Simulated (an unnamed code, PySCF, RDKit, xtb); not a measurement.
# ZrCl3F: which of the isomers drawn lies lowest?, part 2 of 2

A sample of isomers of ZrCl3F is drawn. Aim: find which of them has the lowest free energy at 298.15 K, then its properties. The sample is small against all isomers, and the most stable one of this formula need not be in it. One structure proposed beforehand is put among the starts (marked given), to see whether the search confirms or beats it.

xtb, the unnamed code and PySCF; isolated molecules.

## Step 14: Frequencies after a tight-binding relaxation (GFN2-xTB)

Input file start.xyz:

```xyz
5
c904
Cl     1.635418    -1.356055    -0.563527
Cl    -2.021391    -0.478857    -1.161133
Cl     0.483164     2.265398    -0.326436
F     -0.467374    -0.184133     1.893039
Zr    -0.112168     0.048779     0.061468
```

On the command line:

```bash
$ xtb start.xyz --gfn 2 --ohess tight
```

The program printed (excerpt; [...] marks lines left out):

```text
* xtb version 6.7.1
[...]
          :  # basis functions                  44          :
[...]
          :  # electrons                        32          :
[...]
          :  Hamiltonian                  GFN2-xTB          :
[...]
          :  net charge                          0          :
          :  unpaired electrons                  0          :
[...]
   *** convergence criteria satisfied after 11 iterations ***
[...]
   *** GEOMETRY OPTIMIZATION CONVERGED AFTER 6 ITERATIONS ***
[...]
   *** convergence criteria satisfied after 3 iterations ***
[...]
         ::                     SUMMARY                     ::
         :::::::::::::::::::::::::::::::::::::::::::::::::::::
         :: total energy             -20.300136273066 Eh    ::
         :: gradient norm              0.000230159027 Eh/a0 ::
         :: HOMO-LUMO gap              3.368444365306 eV    ::
         ::.................................................::
         :: SCC energy               -20.346352600702 Eh    ::
         :: -> isotropic ES            0.066368919969 Eh    ::
         :: -> anisotropic ES         -0.000356663049 Eh    ::
         :: -> anisotropic XC         -0.000702546785 Eh    ::
         :: -> dispersion             -0.004210689027 Eh    ::
         :: repulsion energy           0.046216327636 Eh    ::
         :: add. restraining           0.000000000000 Eh    ::
         :: total charge              -0.000000000000 e     ::
         :::::::::::::::::::::::::::::::::::::::::::::::::::::
[...]
        16        2.0000           -0.4612860             -12.5522 (HOMO)
        17                         -0.3374980              -9.1838 (LUMO)
[...]
     #   Z          covCN         q      C6AA      α(0)
     1  17          0.735    -0.286   108.020    15.897
     2  17          0.735    -0.286   108.020    15.897
     3  17          0.735    -0.286   108.020    15.897
     4   9          0.641    -0.407    13.643     4.359
     5  40          2.846     1.266    98.317    23.857
[...]
          | TOTAL ENERGY              -20.300136273066 Eh   |
          | TOTAL ENTHALPY            -20.286468641950 Eh   |
          | TOTAL FREE ENERGY         -20.329318500284 Eh   |
          | GRADIENT NORM               0.000230148942 Eh/α |
[...]
```

## Step 15: Electronic excitations (TD-PBE0/def2-SVPD)

An in-house driver calls PySCF's response routines at TD-PBE0/def2-SVPD; it has no typed input.

The program printed:

```text
coarse grid: 32456 points
cycle   1  E = -1526.2791785994  dE = -5.619e+00  |g| = 1.353e+00  |ddm| = 4.606e+00
cycle   2  E = -1525.9487687351  dE =  3.304e-01  |g| = 1.634e+00  |ddm| = 3.479e+00
cycle   3  E = -1526.7737731576  dE = -8.250e-01  |g| = 1.274e-01  |ddm| = 1.977e+00
cycle   4  E = -1526.7767327283  dE = -2.960e-03  |g| = 7.432e-02  |ddm| = 3.137e-01
cycle   5  E = -1526.7772249734  dE = -4.922e-04  |g| = 5.905e-02  |ddm| = 9.761e-02
cycle   6  E = -1526.7778631954  dE = -6.382e-04  |g| = 3.123e-03  |ddm| = 3.731e-02
cycle   7  E = -1526.7778649765  dE = -1.781e-06  |g| = 1.281e-03  |ddm| = 3.776e-03
final grid: 61248 points
cycle   8  E = -1526.7778242561  dE =  5.985e-07  |g| = 2.111e-03  |ddm| = 3.679e-03
cycle   9  E = -1526.7778209923  dE =  3.264e-06  |g| = 4.299e-03  |ddm| = 5.794e-03
cycle  10  E = -1526.7778253326  dE = -4.340e-06  |g| = 2.674e-04  |ddm| = 3.855e-03
cycle  11  E = -1526.7778253489  dE = -1.625e-08  |g| = 1.249e-05  |ddm| = 2.393e-04
cycle  12  E = -1526.7778253489  dE = -3.979e-11  |g| = 5.355e-06  |ddm| = 1.658e-05
converged SCF energy = -1526.7778253489

Static polarisability (au): isotropic 80.507, principal 67.295 87.111 87.116

Singlet excitations
state   eV       nm        f      main configurations
  1   5.7625    215.2   0.00609   H->L 0.65
  2   5.7626    215.2   0.00609   H->L+1 0.65
  3   5.8851    210.7   0.00000   H-2->L 0.31, H-1->L+1 0.31, H-1->L 0.18
  4   5.9423    208.6   0.00266   H-1->L 0.31, H-2->L+1 0.31, H-2->L 0.17
  5   6.0335    205.5   0.01849   H-3->L 0.28, H-3->L+1 0.17, H-1->L+1 0.14
  6   6.0335    205.5   0.01848   H-3->L+1 0.28, H-3->L 0.17, H-2->L+1 0.14
  7   6.3553    195.1   0.02936   H-3->L+1 0.36, H-1->L+1 0.09, H-2->L 0.09
  8   6.3553    195.1   0.02941   H-3->L 0.36, H-1->L 0.09, H-2->L+1 0.09

Triplet excitations (Tamm-Dancoff, eV): 5.4328 5.4332 5.6850
```

The roots found:

```csv
excited state,energy (eV),strength
1,5.763,0.0061
2,5.763,0.0061
3,5.885,0.0000
4,5.942,0.0027
5,6.034,0.0185
6,6.034,0.0185
7,6.355,0.0294
8,6.355,0.0294
```

## Step 16: The cation at the same geometry (PBE0/def2-TZVPD)

Input file input.yaml:

```yaml
crystal:
  periodic: [false, false, false]
  atoms:
    - {symbol: Cl, position_ang: [1.635418, -1.356055, -0.563527]}
    - {symbol: Cl, position_ang: [-2.021391, -0.478857, -1.161133]}
    - {symbol: Cl, position_ang: [0.483164, 2.265398, -0.326436]}
    - {symbol: F, position_ang: [-0.467374, -0.184133, 1.893039]}
    - {symbol: Zr, position_ang: [-0.112168, 0.048779, 0.061468]}
basis:
  gaussian: {orbitals: def2-TZVPD}
total_charge: 1
magnetization: {spin_polarized: true, initial_magnetization: 1}
hamiltonian: {xc: {name: PBE0}}
```

On the command line:

```bash
$ dft run input.yaml --threads 2 --pin off --max-ram 5220MiB --events-out events.jsonl --progress --plain --runs-dir runs
```

The program printed:

```text
Warning: RAYON_NUM_THREADS=2 ignored (pool sized by the plan → 2); use --threads N
[... 2 set-up lines as earlier in the session ...]
  parameter a = 0.25
  parameter kappa = 0.804
  parameter beta = 0.06672455060314922
  exchange = (1 - a)*pbe_x(kappa = kappa, mu = beta*pi^2/3) + a*exact_x
  correlation = pbe_c(beta = beta)
1520 factors; their error is unknown
mean field evaluation 1: about -41543.2642 eV, gradient 4.6e1 eV
mean field evaluation 2: about -41442.0514 eV, gradient 1.7e2 eV
mean field evaluation 4: about -41549.6629 eV, gradient 6.9e0 eV
mean field evaluation 8: about -41549.8336 eV, gradient 2.0e-1 eV
mean field evaluation 16: about -41549.9482 eV, gradient 2.4e-3 eV
mean field evaluation 32: about -41549.9482 eV, gradient 1.3e-5 eV
mean field -41549.94817663 eV, -1526.9324319248 hartree, gradient 1.3e-5 eV, S^2 0.766449; 5 other end points of the search recorded, 0 dependent functions left out
reference -41549.94823075 eV, -1526.9324339135 hartree; 36, 35 occupied and 182, 183 virtual orbitals, 1520 factors
Total energy: -41549.94823075 eV, -1526.9324339135 hartree
```

It took 43 s on 2 threads of Arm Neoverse V2, shared host; peak memory 0.96 GiB.

Difference from the parent: 11.61 eV.

## Step 17: The anion at the same geometry (PBE0/def2-TZVPD)

input.yaml, as its differences from that of step 16:

```diff
@@ -9,5 +9,11 @@
 basis:
-  gaussian: {orbitals: def2-TZVPD}
-total_charge: 1
-magnetization: {spin_polarized: true, initial_magnetization: 1}
-hamiltonian: {xc: {name: PBE0}}
+  gaussian:
+    orbitals: def2-TZVPD
+hamiltonian:
+  xc: {name: PBE0}
+scf:
+  lower_state_search: off
+total_charge: -1
+magnetization:
+  spin_polarized: true
+  initial_magnetization: 1
```

On the command line:

```bash
$ dft run input.yaml --threads 2 --pin off --max-ram 5220MiB --events-out events.jsonl --progress --plain --runs-dir runs
```

The program printed (excerpt; [...] marks lines left out):

```text
Warning: RAYON_NUM_THREADS=2 ignored (pool sized by the plan → 2); use --threads N
[... 2 set-up lines as earlier in the session ...]
[...]
1520 factors; their error is unknown
[...]
mean field -41562.29566628 eV, -1527.3861938000 hartree, gradient 2.3e-6 eV, S^2 0.752240; 0 other end points of the search recorded, 0 dependent functions left out
reference -41562.29571534 eV, -1527.3861956028 hartree; 37, 36 occupied and 181, 182 virtual orbitals, 1520 factors
Total energy: -41562.29571534 eV, -1527.3861956028 hartree
Checks for a lower state left out: stability, starts, cluster_reference, orbital_swaps, neighbouring_geometries, increment
```

Run time: 23 s. Hardware: 2 threads of Arm Neoverse V2, shared host; peak memory 0.97 GiB.

Parent less the species with the added electron: 0.74 eV.

## Step 18: The triplet at the same geometry (PBE0/def2-TZVPD)

Input file input.yaml:

```yaml
crystal:
  periodic: [false, false, false]
  atoms:
    - symbol: Cl
      position_ang: [1.635418, -1.356055, -0.563527]
    - symbol: Cl
      position_ang: [-2.021391, -0.478857, -1.161133]
    - symbol: Cl
      position_ang: [0.483164, 2.265398, -0.326436]
    - symbol: F
      position_ang: [-0.467374, -0.184133, 1.893039]
    - symbol: Zr
      position_ang: [-0.112168, 0.048779, 0.061468]
basis:
  gaussian:
    orbitals: def2-TZVPD
hamiltonian:
  xc: pbe0
magnetization:
  spin_polarized: true
  initial_magnetization: 2
```

On the command line:

```bash
$ dft run input.yaml --threads 2 --pin off --max-ram 5220MiB --events-out events.jsonl --progress --plain --runs-dir runs
```

The program printed (excerpt; [...] marks lines left out):

```text
Warning: RAYON_NUM_THREADS=2 ignored (pool sized by the plan → 2); use --threads N
[... 7 set-up lines as earlier in the session ...]
1520 factors; their error is unknown
mean field evaluation 1: about -41553.1091 eV, gradient 2.9e1 eV
mean field evaluation 2: about -41526.2890 eV, gradient 8.5e1 eV
mean field evaluation 4: about -41555.6357 eV, gradient 6.6e0 eV
mean field evaluation 8: about -41555.9245 eV, gradient 4.1e-1 eV
mean field evaluation 16: about -41556.0456 eV, gradient 2.4e-2 eV
mean field evaluation 32: about -41556.0457 eV, gradient 8.0e-5 eV
mean field evaluation 64: about -41555.6551 eV, gradient 5.8e0 eV
mean field -41556.04572062 eV, -1527.1565125332 hartree, gradient 1.3e-6 eV, S^2 2.007338; 5 other end points of the search recorded, 0 dependent functions left out
reference -41556.04578482 eV, -1527.1565148927 hartree; 37, 35 occupied and 181, 183 virtual orbitals, 1520 factors
Total energy: -41556.04578482 eV, -1527.1565148927 hartree
```

It took 2 min on 2 threads of Arm Neoverse V2, shared host; peak memory 1.4 GiB.

It lies 5.51 eV above the singlet.

## Step 19: Summary of results

What follows sums up all 2 parts.

| quantity | value |
| --- | --- |
| lowest structure found | [F][Zr]([Cl])([Cl])[Cl], singlet, C3v |
| next finalist | [F][Zr]([Cl])([Cl])[Cl], triplet, 93.9 kcal/mol higher in G |
| share at equilibrium, among the finalists | 100.0 % |
| funnel | 8 starts, 1 minima at GFN2-xTB, 2 screening runs, 2 relaxed, 2 ranked |
| harmonic wavenumbers, lowest and highest (PBE0-D4/def2-SVP) | 98 and 711 cm⁻¹ |
| rotational constants, same geometry | 0.04474, 0.04474, 0.0328 cm⁻¹ |
| dipole moment (PBE0/def2-TZVPD) | 0.03 D |
| HOMO energy (PBE0/def2-TZVPD) | -9.71 eV |
| LUMO energy (PBE0/def2-TZVPD) | -2.54 eV |
| HOMO–LUMO gap (PBE0/def2-TZVPD) | 7.17 eV |
| lowest excitation (TD-PBE0/def2-SVPD) | 5.76 eV (f = 0.006) |
| lowest triplet excitation, same level, Tamm-Dancoff | 5.43 eV |
| vertical ionisation energy | 11.61 eV |
| vertical electron affinity | 0.74 eV |
| vertical triplet less singlet | +5.51 eV |

**Reading.** The lowest structure found is `[F][Zr]([Cl])([Cl])[Cl]`. Spin-orbit coupling, which matters for elements this heavy, is left out. The structure proposed beforehand is the winner. Lowest found is not proven lowest: the search is finite, and each finalist counts with one conformer. Only 1 drawn pattern was tried, so whole families of isomers are missing, and the result ranks this sample alone.
